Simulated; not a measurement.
# PbF2 (fluorite): energy and pressure against volume

The task, for PbF2 (fluorite): map energy and pressure against volume.

Method: DFT PBEsol, scalar-relativistic, plane waves, PAW.

**1. The structure to begin with**

The structure is cubic, space group Fm-3m (No. 225). Conventional cell: a = 6.057 Å, b = 6.057 Å, c = 6.057 Å, α = 90.00°, β = 90.00°, γ = 90.00°. Pb (site symmetry m-3m) has 8 F at 2.62 Å as nearest neighbours. F (site symmetry -43m) has 4 Pb at 2.62 Å as nearest neighbours.

Structure file:

```
Pb F
1.0
     0.00000    3.02825    3.02825
     3.02825    0.00000    3.02825
     3.02825    3.02825    0.00000
Pb F
1 2
Direct
  0.00000 0.00000 0.00000
  0.25000 0.25000 0.25000
  0.75000 0.75000 0.75000
```

**2. Volume × 1.06**

Contents of input.yaml:

```yaml
crystal:
  lattice:
    - [0.0, 3.0282500826, 3.0282500826]
    - [3.0282500826, 0.0, 3.0282500826]
    - [3.0282500826, 3.0282500826, 0.0]
  atoms:
    - { symbol: Pb, position: [0.0, 0.0, 0.0] }
    - { symbol: F, position: [0.25, 0.25, 0.25] }
    - { symbol: F, position: [0.75, 0.75, 0.75] }
scf:
  occupations: { method: fixed }
output:
  forces: true
  stress: true
  eigenvalues: true
  write_density: true
  write_potential: true
  elf: true
  volumetric_format: npy
hamiltonian:
  xc: pbesol
basis:
  ecutwfc: 520
kpoints:
  mp_grid: { grid: [8, 8, 8] }
```

Started as:

```bash
dft run input.yaml --threads 1 --pin off --max-ram 4096MiB --backend cpu --events-out ev --progress --plain --runs-dir out
```

What it wrote:

```text
Warning: RAYON_NUM_THREADS=1 ignored (pool sized by the plan → 1); use --threads N
Engine: dft, aarch64-unknown-linux-gnu
Pseudopotentials: kind: paw
Pseudopotential: Pb, paw, valence charge 14, recommended cutoff 420 eV (normal), Pb.paw
Pseudopotential: F, paw, valence charge 7, recommended cutoff 420 eV (normal), F.paw
Functional definition: PBEsol
  exchange = pbesol_x
  correlation = pbesol_c
Crystal: 3 atoms, lattice volume = 55.540 Å³
Basis set: ecut = 520 eV, 1459 PW (Γ), exchange–correlation on 64×64×64 points (8 copies of the dense FFT grid, shifted against one another)
Bands: 18, of which v1, the nominal top of the filled ones, is band 14 counted from 1 (13 counted from 0)
Symmetry: 48 space group operations
Space group: Fm-3m (ITA 225), of the structure as read, at distance tolerance 3.8e-5 Å
k-points: 29 of 512
Non-local potential: Pb, projectors of the file, l = 0: 2, l = 1: 2, l = 2: 2, l = 3: 2
Non-local potential: F, projectors of the file, l = 0: 2, l = 1: 2, l = 2: 1
PAW form: soft (Blöchl's): semilocal exchange-correlation on the pseudo side does not see the compensation charge
PAW frozen core: Pb, regenerated for the run's functional, and the local potential with it (the file was generated under x = pbe(κ = 0.804, μ = 0.2195149727645171), c = pbe(β = 0.06672455060314922))
PAW frozen core: F, regenerated for the run's functional, and the local potential with it (the file was generated under x = pbe(κ = 0.804, μ = 0.2195149727645171), c = pbe(β = 0.06672455060314922))
PAW one-centre angular grid: Pb, 590 points (default); XC on 64 Gauss nodes
PAW one-centre angular grid: F, 110 points (default); XC on 64 Gauss nodes
Initial density: superposition of atomic densities (neutral atoms: chi_scale 0, normalization atom), corrected by the library's trained network
Initial wavefunctions: pseudopotential atomic-orbital guess
Functional: x = pbesol(κ = 0.804, μ = 0.12345679012345678), c = pbesol(β = 0.046)
SCF iter   1: F=—  HF=-13357.197028 eV  |F-HF|=—  |Δ(HF+E_count)|=         —  Δρ=1.39e-2  dr2=7.68e-2  ethr=1.77e-3  ⟨swp⟩=5.0  Hψ=2257  notcnv=0  defer=47
preconditioner: auto → none  [insulator: Δε(μ)=4.120 eV  Ē_g=16.598 eV  n_scr=14 (ndim 8)  ℏωp=26.4 eV  f_vac=0.145  ε∞_Penn≈3.5]
SCF iter   2: F=—  HF=-13357.186767 eV  |F-HF|=—  |Δ(HF+E_count)|=   1.03e-2  Δρ=1.01e-2  dr2=3.62e-2  ethr=2.74e-4  ⟨swp⟩=2.4  Hψ=1251  notcnv=0  defer=44
SCF iter   3: F=—  HF=-13357.176769 eV  |F-HF|=—  |Δ(HF+E_count)|=   1.00e-2  Δρ=6.53e-4  dr2=1.22e-4  ethr=1.29e-4  ⟨swp⟩=2.2  Hψ=860  notcnv=0  defer=47
SCF iter   4: F=—  HF=-13357.176788 eV  |F-HF|=—  |Δ(HF+E_count)|=   1.88e-5  Δρ=1.81e-4  dr2=7.53e-6  ethr=4.36e-7  ⟨swp⟩=2.0  Hψ=1041  notcnv=0  defer=49
SCF iter   5: F=—  HF=-13357.176796 eV  |F-HF|=—  |Δ(HF+E_count)|=   8.47e-6  Δρ=6.15e-5  dr2=2.26e-6  ethr=2.69e-8  ⟨swp⟩=2.0  Hψ=870  notcnv=0  defer=35
SCF iter   6: F=-13357.176795 eV  HF=-13357.176795 eV  |F-HF|=6.61e-8  |Δ(HF+E_count)|=   9.28e-7  Δρ=1.24e-5  dr2=8.24e-8  ethr=3.57e-10  ⟨swp⟩=9.3  Hψ=4176  notcnv=0
SCF 1 converged in 6 iterations: F = -13357.176795 eV  dr2 = 8.24e-8
SCF converged after 6 iterations
Free energy (F): -13357.176795 eV
Harris-Foulkes:  -13357.176795 eV  (|F-HF|=6.61e-8)
Internal energy: -13357.176795 eV  (E = F + TS)
E sigma→0 (E₀):  -13357.176795 eV
Fermi energy:    3.939882 eV
--- Per-component energies (eV) ---
  E_band       = -145.839247
  E_kinetic    = 694.221633
  E_local      = -2322.216257  (includes V_loc(G=0)·N_el)
  E_nonlocal   = 499.985446
  E_hartree    = 887.826595
  E_xc         = -376.102133
  E_vxc        = -334.879957  (∫ρ·V_xc dr)
  E_paw        = -10637.973998  (= ΣΔE_a)
  E_vpaw       = -458.610134  (= ΣTr[D̂ρ^β])
  E_aug_tail   = 0.001325  (compensation charges beyond the density's cutoff)
  E_ewald      = -2103.066409
  E_core_change = 0.147002  (= ΣΔE_core)
  E_smearing   = -0.000000  (= −TS)
  E_closure    = -0.000000  (closes the sum)
  Σ components = -13357.176795   (vs F -13357.176795, Δ=0.00e0)
--- Forces (eV/Å), atoms counted from 1 ---
  atom   1  Pb    -0.00000000     0.00000000     0.00000000
  atom   2  F     -0.00000000    -0.00000000    -0.00000000
  atom   3  F      0.00000000    -0.00000000     0.00000000
  max |Σ_I F_I| component: 1.85e-17 eV/Å
--- Stress (GPa, compression-positive) ---
       -4.994848      -0.000000       0.000000
        0.000000      -4.994848       0.000000
       -0.000000       0.000000      -4.994848
  P = ⅓ Tr σ = -4.9948 GPa (-49.948 kbar)
--- Band table (eV; the first three rows and the last of 29) ---
  k-point 0: bands = ["-16.5560", "-16.0263", "-10.4009", "-10.4009", "-10.4009", "-10.3614", "-10.3614", "-0.7532", "1.8423", "1.8423", "1.8423", "2.3257", "2.3257", "2.3257", "10.5254", "10.5254", "10.5254", "14.2845"]
  k-point 1: bands = ["-16.5304", "-16.0494", "-10.3961", "-10.3961", "-10.3758", "-10.3612", "-10.3612", "-0.9448", "1.7238", "1.8163", "1.8163", "2.3009", "2.3009", "2.6578", "10.0248", "10.6372", "10.6372", "15.1330"]
  k-point 2: bands = ["-16.4630", "-16.1095", "-10.3894", "-10.3894", "-10.3559", "-10.3559", "-10.3167", "-1.3282", "1.5578", "1.7553", "1.7553", "2.2409", "2.2409", "3.2533", "9.3348", "10.9095", "10.9095", "16.4004"]
  k-point 28: bands = ["-16.2720", "-16.2720", "-10.3763", "-10.3531", "-10.3334", "-10.2780", "-10.2780", "-2.1353", "0.6975", "1.6656", "1.6656", "2.6668", "2.7652", "3.9255", "9.7884", "9.7884", "11.2028", "13.9656"]
```

Run time: 3.4 s. Hardware: 1 thread of Arm Neoverse V1, shared host; peak memory 0.33 GiB.

The maps below are laid out on this run's own conventional cell (a, b, c = 6.057, 6.057, 6.057 Å).

Density in a lattice plane of the grid's cell (edges 6.06 and 6.06 Å, at 0.250 of the third edge), which holds F.

Values in e/Å³, 12 rows by 12 columns:
```
 0.06  0.07  0.16  0.26  0.16  0.07  0.06  0.07  0.16  0.26  0.16  0.07
 0.05  0.16  1.18  3.80  1.18  0.16  0.05  0.16  1.18  3.80  1.18  0.16
 0.06  0.26  3.80 12.71  3.80  0.26  0.06  0.26  3.80 12.71  3.80  0.26
 0.05  0.16  1.18  3.80  1.18  0.16  0.05  0.16  1.18  3.80  1.18  0.16
 0.06  0.07  0.16  0.26  0.16  0.07  0.06  0.07  0.16  0.26  0.16  0.07
 0.07  0.06  0.05  0.06  0.05  0.06  0.07  0.06  0.05  0.06  0.05  0.06
 0.06  0.07  0.16  0.26  0.16  0.07  0.06  0.07  0.16  0.26  0.16  0.07
 0.05  0.16  1.18  3.80  1.18  0.16  0.05  0.16  1.18  3.80  1.18  0.16
 0.06  0.26  3.80 12.71  3.80  0.26  0.06  0.26  3.80 12.71  3.80  0.26
 0.05  0.16  1.18  3.80  1.18  0.16  0.05  0.16  1.18  3.80  1.18  0.16
 0.06  0.07  0.16  0.26  0.16  0.07  0.06  0.07  0.16  0.26  0.16  0.07
 0.07  0.06  0.05  0.06  0.05  0.06  0.07  0.06  0.05  0.06  0.05  0.06
```
Columns run along the first of these edges and rows up along the second, over one cell in 12 and 12 even steps from the bottom left corner. Atoms in the plane (fractional): F at (0.25, 0.25), F at (0.75, 0.75), F at (0.25, 0.75), F at (0.75, 0.25).

ELF in the same plane.

Ten even steps from ' ' (0.02) to '@' (0.80):
```
....      ......      ......      ......        
      ..==**##**==..          ..==**##**==..    
    ::++%%@@@@@@%%++::      ::++%%@@@@@@%%++::  
    ==%%@@@@%%@@@@%%==      ==%%@@@@%%@@@@%%==  
  ..++@@@@##++##@@@@++..  ..++@@@@##++##@@@@++..
    ==%%@@@@%%@@@@%%==      ==%%@@@@%%@@@@%%==  
    ::++%%@@@@@@%%++::      ::++%%@@@@@@%%++::  
      ..==**##**==..          ..==**##**==..    
..        ......      ......      ......      ..
::..                  ..::..                  ..
....      ......        ....      ......      ..
      ..==**##**==..          ..==**##**==..    
    ::++%%@@@@@@%%++::      ::++%%@@@@@@%%++::  
    ==%%@@@@%%@@@@%%==      ==%%@@@@%%@@@@%%==  
  ..++@@@@##++##@@@@++..  ..++@@@@##++##@@@@++..
    ==%%@@@@%%@@@@%%==      ==%%@@@@%%@@@@%%==  
    ::++%%@@@@@@%%++::      ::++%%@@@@@@%%++::  
      ..==**##**==..          ..==**##**==..    
....      ......      ....        ......      ..
::..                  ..::..                  ..
```
Columns run along the first of these edges and rows up along the second, over one cell in 24 and 20 even steps from the bottom left corner. Atoms in the plane (fractional): F at (0.25, 0.25), F at (0.75, 0.75), F at (0.25, 0.75), F at (0.75, 0.25).

Both are smooth fields of the valence electrons: close to the nuclei they are not physical.

The highest ELF values outside the cores: 0.81 in the shell around F, 0.6 Å from F.

**3. Volume × 1.03**

Contents of input.yaml:

```yaml
crystal:
  lattice:
    - [0.0, 2.9994078531, 2.9994078531]
    - [2.9994078531, 0.0, 2.9994078531]
    - [2.9994078531, 2.9994078531, 0.0]
  atoms:
    - { symbol: Pb, position: [0.0, 0.0, 0.0] }
    - { symbol: F, position: [0.25, 0.25, 0.25] }
    - { symbol: F, position: [0.75, 0.75, 0.75] }
scf:
  occupations: { method: fixed }
output:
  forces: true
  stress: true
  eigenvalues: true
hamiltonian:
  xc: pbesol
basis:
  ecutwfc: 520
kpoints:
  mp_grid: { grid: [8, 8, 8] }
```

Started as:

```bash
dft run input.yaml --threads 1 --pin off --max-ram 4096MiB --backend cpu --events-out ev --progress --plain --runs-dir out
```

What it wrote:

```text
Warning: RAYON_NUM_THREADS=1 ignored (pool sized by the plan → 1); use --threads N
[... 7 set-up lines as earlier in the session ...]
Crystal: 3 atoms, lattice volume = 53.968 Å³
Basis set: ecut = 520 eV, 1459 PW (Γ), exchange–correlation on 64×64×64 points (8 copies of the dense FFT grid, shifted against one another)
Bands: 18, of which v1, the nominal top of the filled ones, is band 14 counted from 1 (13 counted from 0)
[... 2 set-up lines as earlier in the session ...]
k-points: 29 of 512
[... 10 set-up lines as earlier in the session ...]
SCF iter   1: F=—  HF=-13357.238754 eV  |F-HF|=—  |Δ(HF+E_count)|=         —  Δρ=1.41e-2  dr2=7.59e-2  ethr=1.77e-3  ⟨swp⟩=5.0  Hψ=2257  notcnv=0  defer=46
preconditioner: auto → none  [insulator: Δε(μ)=4.143 eV  Ē_g=16.747 eV  n_scr=14 (ndim 8)  ℏωp=26.7 eV  f_vac=0.141  ε∞_Penn≈3.6]
SCF iter   2: F=—  HF=-13357.227716 eV  |F-HF|=—  |Δ(HF+E_count)|=   1.10e-2  Δρ=1.00e-2  dr2=3.40e-2  ethr=2.71e-4  ⟨swp⟩=2.4  Hψ=1251  notcnv=0  defer=44
SCF iter   3: F=—  HF=-13357.218233 eV  |F-HF|=—  |Δ(HF+E_count)|=   9.48e-3  Δρ=6.84e-4  dr2=1.26e-4  ethr=1.21e-4  ⟨swp⟩=2.2  Hψ=875  notcnv=0  defer=48
SCF iter   4: F=—  HF=-13357.218243 eV  |F-HF|=—  |Δ(HF+E_count)|=   1.05e-5  Δρ=1.82e-4  dr2=6.98e-6  ethr=4.49e-7  ⟨swp⟩=2.0  Hψ=1025  notcnv=0  defer=49
SCF iter   5: F=—  HF=-13357.218253 eV  |F-HF|=—  |Δ(HF+E_count)|=   9.32e-6  Δρ=6.13e-5  dr2=2.14e-6  ethr=2.49e-8  ⟨swp⟩=2.0  Hψ=870  notcnv=0  defer=33
SCF iter   6: F=-13357.218252 eV  HF=-13357.218252 eV  |F-HF|=6.31e-8  |Δ(HF+E_count)|=   9.18e-7  Δρ=1.24e-5  dr2=7.80e-8  ethr=3.57e-10  ⟨swp⟩=5.6  Hψ=3030  notcnv=0
SCF 1 converged in 6 iterations: F = -13357.218252 eV  dr2 = 7.80e-8
SCF converged after 6 iterations
Free energy (F): -13357.218252 eV
Harris-Foulkes:  -13357.218252 eV  (|F-HF|=6.31e-8)
Internal energy: -13357.218252 eV  (E = F + TS)
E sigma→0 (E₀):  -13357.218252 eV
Fermi energy:    4.336440 eV
--- Per-component energies (eV) ---
  E_band       = -137.253731
  E_kinetic    = 695.158263
  E_local      = -2291.147427  (includes V_loc(G=0)·N_el)
  E_nonlocal   = 500.056934
  E_hartree    = 876.345696
  E_xc         = -376.464871
  E_vxc        = -335.365323  (∫ρ·V_xc dr)
  E_paw        = -10638.025919  (= ΣΔE_a)
  E_vpaw       = -458.654850  (= ΣTr[D̂ρ^β])
  E_aug_tail   = 0.001512  (compensation charges beyond the density's cutoff)
  E_ewald      = -2123.289442
  E_core_change = 0.147002  (= ΣΔE_core)
  E_smearing   = -0.000000  (= −TS)
  E_closure    = 0.000000  (closes the sum)
  Σ components = -13357.218252   (vs F -13357.218252, Δ=0.00e0)
--- Forces (eV/Å), atoms counted from 1 ---
  atom   1  Pb    -0.00000000     0.00000000     0.00000000
  atom   2  F     -0.00000000     0.00000000    -0.00000000
  atom   3  F     -0.00000000     0.00000000     0.00000000
  max |Σ_I F_I| component: 3.24e-17 eV/Å
--- Stress (GPa, compression-positive) ---
       -3.409501      -0.000000      -0.000000
        0.000000      -3.409501       0.000000
       -0.000000       0.000000      -3.409501
  P = ⅓ Tr σ = -3.4095 GPa (-34.095 kbar)
--- Band table (eV; the first three rows and the last of 29) ---
  k-point 0: bands = ["-16.3591", "-15.7834", "-10.0054", "-10.0054", "-10.0054", "-9.9555", "-9.9555", "-0.3439", "2.0796", "2.0796", "2.0796", "2.5718", "2.5718", "2.5718", "10.9756", "10.9756", "10.9756", "14.7688"]
  k-point 1: bands = ["-16.3313", "-15.8086", "-10.0000", "-10.0000", "-9.9770", "-9.9554", "-9.9554", "-0.5651", "1.9554", "2.0509", "2.0509", "2.5469", "2.5469", "2.9376", "10.4599", "11.0949", "11.0949", "15.6437"]
  k-point 2: bands = ["-16.2579", "-15.8741", "-9.9915", "-9.9915", "-9.9503", "-9.9503", "-9.9101", "-0.9954", "1.7789", "1.9834", "1.9834", "2.4867", "2.4867", "3.5874", "9.7549", "11.3864", "11.3864", "16.9326"]
  k-point 28: bands = ["-16.0501", "-16.0501", "-9.9731", "-9.9465", "-9.9284", "-9.8663", "-9.8663", "-1.8822", "0.8784", "1.8868", "1.8868", "2.9245", "3.0344", "4.3364", "10.2498", "10.2498", "11.6772", "14.3754"]
```

Run time: 2.5 s. Hardware: 1 thread of Arm Neoverse V1, shared host; peak memory 0.33 GiB.

**4. Volume × 1.0**

Changes to input.yaml since step 3:

```diff
@@ -2,5 +2,5 @@
   lattice:
-    - [0.0, 2.9994078531, 2.9994078531]
-    - [2.9994078531, 0.0, 2.9994078531]
-    - [2.9994078531, 2.9994078531, 0.0]
+    - [0.0, 2.97, 2.97]
+    - [2.97, 0.0, 2.97]
+    - [2.97, 2.97, 0.0]
   atoms:
```

Started as:

```bash
dft run input.yaml --threads 1 --pin off --max-ram 4096MiB --backend cpu --events-out ev --progress --plain --runs-dir out
```

What it wrote:

```text
Warning: RAYON_NUM_THREADS=1 ignored (pool sized by the plan → 1); use --threads N
[... 7 set-up lines as earlier in the session ...]
Crystal: 3 atoms, lattice volume = 52.396 Å³
Basis set: ecut = 520 eV, 1411 PW (Γ), exchange–correlation on 64×64×64 points (8 copies of the dense FFT grid, shifted against one another)
Bands: 18, of which v1, the nominal top of the filled ones, is band 14 counted from 1 (13 counted from 0)
[... 1 set-up line as earlier in the session ...]
Space group: Fm-3m (ITA 225), of the structure as read, at distance tolerance 3.7e-5 Å
k-points: 29 of 512
[... 10 set-up lines as earlier in the session ...]
SCF iter   1: F=—  HF=-13357.262785 eV  |F-HF|=—  |Δ(HF+E_count)|=         —  Δρ=1.42e-2  dr2=7.44e-2  ethr=1.77e-3  ⟨swp⟩=5.0  Hψ=2238  notcnv=0  defer=46
preconditioner: auto → none  [insulator: Δε(μ)=4.163 eV  Ē_g=16.905 eV  n_scr=14 (ndim 8)  ℏωp=27.1 eV  f_vac=0.130  ε∞_Penn≈3.6]
SCF iter   2: F=—  HF=-13357.251497 eV  |F-HF|=—  |Δ(HF+E_count)|=   1.13e-2  Δρ=9.84e-3  dr2=3.13e-2  ethr=2.66e-4  ⟨swp⟩=2.4  Hψ=1252  notcnv=0  defer=44
SCF iter   3: F=—  HF=-13357.242659 eV  |F-HF|=—  |Δ(HF+E_count)|=   8.84e-3  Δρ=7.05e-4  dr2=1.26e-4  ethr=1.12e-4  ⟨swp⟩=2.3  Hψ=881  notcnv=0  defer=48
SCF iter   4: F=—  HF=-13357.242674 eV  |F-HF|=—  |Δ(HF+E_count)|=   1.51e-5  Δρ=1.88e-4  dr2=6.32e-6  ethr=4.50e-7  ⟨swp⟩=2.0  Hψ=1017  notcnv=0  defer=49
SCF iter   5: F=—  HF=-13357.242680 eV  |F-HF|=—  |Δ(HF+E_count)|=   5.90e-6  Δρ=4.88e-5  dr2=1.28e-6  ethr=2.26e-8  ⟨swp⟩=2.0  Hψ=870  notcnv=0  defer=36
SCF iter   6: F=-13357.242680 eV  HF=-13357.242680 eV  |F-HF|=1.50e-8  |Δ(HF+E_count)|=   5.79e-7  Δρ=8.88e-6  dr2=3.17e-8  ethr=3.57e-10  ⟨swp⟩=5.7  Hψ=2966  notcnv=0
SCF 1 converged in 6 iterations: F = -13357.242680 eV  dr2 = 3.17e-8
SCF converged after 6 iterations
Free energy (F): -13357.242680 eV
Harris-Foulkes:  -13357.242680 eV  (|F-HF|=1.50e-8)
Internal energy: -13357.242680 eV  (E = F + TS)
E sigma→0 (E₀):  -13357.242680 eV
Fermi energy:    4.778545 eV
--- Per-component energies (eV) ---
  E_band       = -128.173524
  E_kinetic    = 696.184390
  E_local      = -2259.014267  (includes V_loc(G=0)·N_el)
  E_nonlocal   = 500.141526
  E_hartree    = 864.550349
  E_xc         = -376.855595
  E_vxc        = -335.887071  (∫ρ·V_xc dr)
  E_paw        = -10638.084098  (= ΣΔE_a)
  E_vpaw       = -458.704293  (= ΣTr[D̂ρ^β])
  E_aug_tail   = 0.001490  (compensation charges beyond the density's cutoff)
  E_ewald      = -2144.313477
  E_core_change = 0.147002  (= ΣΔE_core)
  E_smearing   = -0.000000  (= −TS)
  E_closure    = -0.000000  (closes the sum)
  Σ components = -13357.242680   (vs F -13357.242680, Δ=0.00e0)
--- Forces (eV/Å), atoms counted from 1 ---
  atom   1  Pb    -0.00000000     0.00000000     0.00000000
  atom   2  F      0.00000000     0.00000000    -0.00000000
  atom   3  F     -0.00000000    -0.00000000     0.00000000
  max |Σ_I F_I| component: 1.85e-17 eV/Å
--- Stress (GPa, compression-positive) ---
       -1.514128      -0.000000      -0.000000
       -0.000000      -1.514128      -0.000000
       -0.000000      -0.000000      -1.514128
  P = ⅓ Tr σ = -1.5141 GPa (-15.141 kbar)
--- Band table (eV; the first three rows and the last of 29) ---
  k-point 0: bands = ["-16.1511", "-15.5244", "-9.5916", "-9.5916", "-9.5916", "-9.5294", "-9.5294", "0.0899", "2.3344", "2.3344", "2.3344", "2.8341", "2.8341", "2.8341", "11.4494", "11.4494", "11.4494", "15.2797"]
  k-point 1: bands = ["-16.1208", "-15.5519", "-9.5853", "-9.5853", "-9.5593", "-9.5293", "-9.5293", "-0.1663", "2.2039", "2.3025", "2.3025", "2.8092", "2.8092", "3.2389", "10.9183", "11.5770", "11.5770", "16.1826"]
  k-point 2: bands = ["-16.0408", "-15.6234", "-9.5749", "-9.5749", "-9.5242", "-9.5242", "-9.4833", "-0.6484", "2.0158", "2.2274", "2.2274", "2.7493", "2.7493", "3.9481", "10.1982", "11.8894", "11.8894", "17.4945"]
  k-point 28: bands = ["-15.8144", "-15.8144", "-9.5500", "-9.5195", "-9.5033", "-9.4336", "-9.4336", "-1.6205", "1.0717", "2.1229", "2.1229", "3.1991", "3.3221", "4.7785", "10.7392", "10.7392", "12.1734", "14.8148"]
```

Wall time 2.4 s (1 thread of Arm Neoverse V1, shared host); peak memory 0.32 GiB.

(Continued in part 2 of 2.)
